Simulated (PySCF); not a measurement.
# TcH4 (quartet): the SCF solver's settings

The same problem is solved with other solver options, one edit a run.

Computed with PySCF 2.14.0. Level: method and basis as typed in the scripts.

3 further runs of the same task are left out: 3 that didn't finish.

### 1 The system as given

TcH4 (quartet): 5 atoms, charge 0, spin multiplicity 4.

Bond lengths: Tc1–H2 1.687 Å, Tc1–H3 1.687 Å, Tc1–H4 1.687 Å, Tc1–H5 1.687 Å. Angles: H2–Tc1–H3 32.2°, H2–Tc1–H4 157.4°, H2–Tc1–H5 157.4°, H3–Tc1–H4 157.4°, H3–Tc1–H5 157.4°, H4–Tc1–H5 32.2°.

### 2 The base run

The input, input.py:

```python
from pyscf import gto, scf

mol = gto.M(
    atom='Tc 0 0 0; H 1.3801 0.9123 -0.3311; H 0.9123 1.3801 0.3311; H -1.3803 -0.9121 -0.3308; H -0.9121 -1.3803 0.3308',
    basis='jorge-dzp',
    charge=0,
    spin=3,
    symmetry=True,
    verbose=4,
)
mf = scf.UHF(mol)
mf.level_shift = 0.3
mf.kernel()
mf.nuc_grad_method().kernel()
mf.dip_moment()
print('orbital energies (hartree):', [e[max(0, n-3):n+3].round(4) for e, n in zip(mf.mo_energy, mol.nelec)])
```

The run is started by

```sh
> OMP_NUM_THREADS=1 python input.py
```

Its log is not repeated here.

It gives: E(SCF) = -4205.640685 Eh, ⟨S²⟩ = 4.020, μ = 0.00 D.

No relativity is included for the heavy element. No search for the lowest state was made; open d or f shells can end in a higher solution. The quartet is typed in the script; nothing here shows that it is the ground state.

### 3 Second-order solver on

Variant 1 changes second-order solver: off → on.

input.py: that of step 2 with these lines changed.

```diff
@@ -12,2 +12,3 @@
 mf.level_shift = 0.3
+mf = mf.newton()
 mf.kernel()
```

The run is started by

```sh
> OMP_NUM_THREADS=1 python input.py
```

The log of the run:

```text
[lines on the frontier levels of each cycle are left out]
PySCF version 2.14.0

[INPUT] verbose = 4
[INPUT] num. atoms = 5
[INPUT] num. electrons = 47
[INPUT] charge = 0
[INPUT] spin (= nelec alpha-beta = 2S) = 3
[INPUT] symmetry True subgroup None
[INPUT] Mole.unit = angstrom
[INPUT] Symbol           X                Y                Z      unit          X                Y                Z       unit  Magmom
[INPUT]  1 Tc     0.000000000000   0.000000000000   0.000000000000 AA    0.000000000000   0.000000000000   0.000000000000 Bohr   0.0
[INPUT]  2 H      1.380100000000   0.912300000000  -0.331100000000 AA    2.608011024512   1.723997143441  -0.625688319843 Bohr   0.0
[INPUT]  3 H      0.912300000000   1.380100000000   0.331100000000 AA    1.723997143441   2.608011024512   0.625688319843 Bohr   0.0
[INPUT]  4 H     -1.380300000000  -0.912100000000  -0.330800000000 AA   -2.608388969737  -1.723619198216  -0.625121402006 Bohr   0.0
[INPUT]  5 H     -0.912100000000  -1.380300000000   0.330800000000 AA   -1.723619198216  -2.608388969737   0.625121402006 Bohr   0.0

nuclear repulsion = 55.7173859180422
point group symmetry = C2
symmetry origin: [-9.44870659e-18 -9.44870659e-18  0.00000000e+00]
symmetry axis x: [ 0.69676348 -0.69676348  0.17041512]
symmetry axis y: [-0.12050169  0.12050169  0.98537236]
symmetry axis z: [7.07106781e-01 7.07106781e-01 3.98094304e-18]
num. orbitals of irrep A = 36
num. orbitals of irrep B = 32
number of shells = 30
number of NR pGTOs = 139
number of NR cGTOs = 68
basis = jorge-dzp
ecp = {}
Freeze 0 electrons in irreps []
    47 free electrons in irreps A B

******** <class 'pyscf.soscf.newton_ah.SecondOrderSymAdaptedUHF'> ********
method = SecondOrderSymAdaptedUHF
initial guess = minao
damping factor = 0
level_shift factor = 0.3
DIIS = <class 'pyscf.scf.diis.CDIIS'>
diis_start_cycle = 1
diis_space = 8
diis_damp = 0
SCF conv_tol = 1e-09
SCF conv_tol_grad = None
SCF max_cycles = 50
direct_scf = True
direct_scf_tol = 1e-13
number electrons alpha = 25  beta = 22
******** <class 'pyscf.scf.uhf_symm.SymAdaptedUHF'> Newton solver flags ********
SCF tol = 1e-09
conv_tol_grad = None
max. SCF cycles = 50
direct_scf = True
direct_scf_tol = 1e-13
max_cycle_inner = 12
max_stepsize = 0.05
ah_start_tol = 1e+09
ah_level_shift = 0
ah_conv_tol = 1e-12
ah_lindep = 1e-14
ah_start_cycle = 1
ah_max_cycle = 40
ah_grad_trust_region = 2.5
kf_interval = 4
kf_trust_region = 5
canonicalization = True
Set conv_tol_grad to 3.16228e-05

Initial guess E= -4205.36542008037  |g|= 1.0966
macro= 0  E= -4205.63494191583  delta_E= -0.269522  |g|= 0.0653285  4 KF 17 JK
macro= 1  E= -4205.63975650523  delta_E= -0.00481459  |g|= 0.0229097  3 KF 11 JK
macro= 2  E= -4205.64067008804  delta_E= -0.000913583  |g|= 0.00332923  3 KF 9 JK
macro= 3  E= -4205.64068541338  delta_E= -1.53253e-05  |g|= 0.000206013  2 KF 10 JK
macro= 4  E= -4205.64068541338  delta_E= -1.81899e-12  |g|= 5.47832e-06  1 KF 2 JK
Canonicalize SCF orbitals
macro X = 5  E=-4205.64068541338  |g|= 5.47832e-06  total 14 KF 55 JK
converged SCF energy = -4205.64068541338  <S^2> = 4.0203454  2S+1 = 4.1329628

******** <class 'pyscf.grad.uhf.Gradients'> for <class 'pyscf.soscf.newton_ah.SecondOrderSymAdaptedUHF'> ********
unit = Eh/Bohr
--------------- SecondOrderSymAdaptedUHF gradients ---------------
         x                y                z
0 Tc    -0.0000020103    -0.0000020103    -0.0000000000
1 H    -0.0190594033     0.0121750602     0.0221041848
2 H     0.0121750602    -0.0190594033    -0.0221041848
3 H     0.0190758177    -0.0121894643     0.0220870612
4 H    -0.0121894643     0.0190758177    -0.0220870612
----------------------------------------------
Dipole moment(X, Y, Z, Debye): -0.00007, -0.00007, -0.00000
orbital energies (hartree): [array([-0.3687, -0.3687, -0.319 ,  0.0288,  0.0288,  0.123 ]), array([-0.5977, -0.2792, -0.2792,  0.0485,  0.0718,  0.0718])]
```

Run time: 8.9 s. Hardware: 1 thread of Arm Neoverse N1, shared host; peak memory 0.15 GiB.

This run: E(SCF) = -4205.640685 Eh (no change), 5 macro-iterations, ⟨S²⟩ = 4.020, μ = 0.00 D.

### 4 Damping 0.8

Variant 2 changes damping: none → 0.8.

input.py: that of step 2 with these lines changed.

```diff
@@ -12,2 +12,4 @@
 mf.level_shift = 0.3
+mf.damp = 0.8
+mf.diis_start_cycle = 8
 mf.kernel()
```

The run is started by

```sh
> OMP_NUM_THREADS=1 python input.py
```

The log of the run:

```text
[lines on the frontier levels of each cycle are left out]
[... 30 set-up lines left out, the same as in an earlier log ...]
******** <class 'pyscf.scf.uhf_symm.SymAdaptedUHF'> ********
method = SymAdaptedUHF
[... 1 set-up line left out, the same as in an earlier log ...]
damping factor = 0.8
[... 2 set-up lines left out, the same as in an earlier log ...]
diis_start_cycle = 8
[... 10 set-up lines left out, the same as in an earlier log ...]
Set gradient conv threshold to 3.16228e-05
init E= -4192.7473688969

cycle= 1 E= -4205.52432312661  delta_E= -12.8  |g|= 0.937  |ddm|= 2.22
cycle= 2 E= -4205.55557374769  delta_E= -0.0313  |g|= 0.736  |ddm|= 0.179
cycle= 3 E= -4205.57308291039  delta_E= -0.0175  |g|= 0.584  |ddm|= 0.116
cycle= 4 E= -4205.58430116157  delta_E= -0.0112  |g|= 0.467  |ddm|= 0.0868
cycle= 5 E= -4205.59208279774  delta_E= -0.00778  |g|= 0.376  |ddm|= 0.0694
cycle= 6 E= -4205.59779004691  delta_E= -0.00571  |g|= 0.306  |ddm|= 0.0579
cycle= 7 E= -4205.60215843069  delta_E= -0.00437  |g|= 0.251  |ddm|= 0.0498
cycle= 8 E= -4205.62280803484  delta_E= -0.0206  |g|= 0.0697  |ddm|= 0.401
cycle= 9 E= -4205.6296451381  delta_E= -0.00684  |g|= 0.0422  |ddm|= 0.197
cycle= 10 E= -4205.6333270465  delta_E= -0.00368  |g|= 0.0283  |ddm|= 0.177
[... 7 lines of further cycles left out ...]
cycle= 18 E= -4205.64064392271  delta_E= -6.84e-05  |g|= 0.00267  |ddm|= 0.0315
cycle= 19 E= -4205.64067345494  delta_E= -2.95e-05  |g|= 0.00168  |ddm|= 0.0227
cycle= 20 E= -4205.64068204088  delta_E= -8.59e-06  |g|= 0.00093  |ddm|= 0.00982
cycle= 21 E= -4205.64068453645  delta_E= -2.5e-06  |g|= 0.000478  |ddm|= 0.00407
cycle= 22 E= -4205.64068520462  delta_E= -6.68e-07  |g|= 0.000236  |ddm|= 0.00205
cycle= 23 E= -4205.64068536477  delta_E= -1.6e-07  |g|= 0.000115  |ddm|= 0.00107
cycle= 24 E= -4205.64068540162  delta_E= -3.69e-08  |g|= 5.57e-05  |ddm|= 0.000528
cycle= 25 E= -4205.64068541052  delta_E= -8.9e-09  |g|= 2.78e-05  |ddm|= 0.000261
cycle= 26 E= -4205.64068541271  delta_E= -2.19e-09  |g|= 1.35e-05  |ddm|= 0.00013
cycle= 27 E= -4205.64068541325  delta_E= -5.34e-10  |g|= 6.49e-06  |ddm|= 6.58e-05
Extra cycle  E= -4205.64068541336  delta_E= -1.15e-10  |g|= 3.7e-06  |ddm|= 3.65e-05
converged SCF energy = -4205.64068541336  <S^2> = 4.0203764  2S+1 = 4.1329778

******** <class 'pyscf.grad.uhf.Gradients'> for <class 'pyscf.scf.uhf_symm.SymAdaptedUHF'> ********
unit = Eh/Bohr
--------------- SymAdaptedUHF gradients ---------------
         x                y                z
0 Tc    -0.0000022255    -0.0000022255    -0.0000000000
1 H    -0.0190597025     0.0121750649     0.0221044005
2 H     0.0121750649    -0.0190597025    -0.0221044005
3 H     0.0190763150    -0.0121894519     0.0220874044
4 H    -0.0121894519     0.0190763150    -0.0220874044
----------------------------------------------
Dipole moment(X, Y, Z, Debye): -0.00007, -0.00007, -0.00000
orbital energies (hartree): [array([-0.3687, -0.3687, -0.319 ,  0.0288,  0.0288,  0.123 ]), array([-0.5977, -0.2792, -0.2792,  0.0485,  0.0718,  0.0718])]
```

Wall time 8.4 s (1 thread of Arm Neoverse N1, shared host).

Result: E(SCF) = -4205.640685 Eh (no change), 27 cycles, ⟨S²⟩ = 4.020, μ = 0.00 D.

The script also starts DIIS later, which adds to the count of cycles.

### 5 Comparison

| run | E(SCF) (hartree) | from base (eV) | cycles | gap, α spin (eV) | SCF dipole (D) |
| --- | --- | --- | --- | --- | --- |
| base | -4205.640685 | 0 | 21 | 9.46 | 0.00 |
| second-order solver on | -4205.640685 | 0.0000 | 5 macro | 9.46 | 0.00 |
| damping 0.8 | -4205.640685 | 0.0000 | 27 | 9.46 | 0.00 |

Wall time on 1 thread of Arm Neoverse N1, shared host, start-up included: base 8.2 s; second-order solver on 8.9 s; damping 0.8 8.4 s.

Distance from each run's final energy (log10 hartree) by cycle:

| run | cycle 1 | cycle 2 | cycle 3 | cycle 5 | cycle 8 | cycle 12 |
| --- | --- | --- | --- | --- | --- | --- |
| base | -0.9 | -1.5 | -1.8 | -2.2 | -2.8 | -4.3 |
| second-order solver on | -2.2 | -3.0 | -4.8 | < -11 | done | done |
| damping 0.8 | -0.9 | -1.1 | -1.2 | -1.3 | -1.7 | -2.5 |

With second-order solver on or damping 0.8 the SCF ends at the base energy. The base needs 21 cycles and the run with damping 0.8 needs 27.
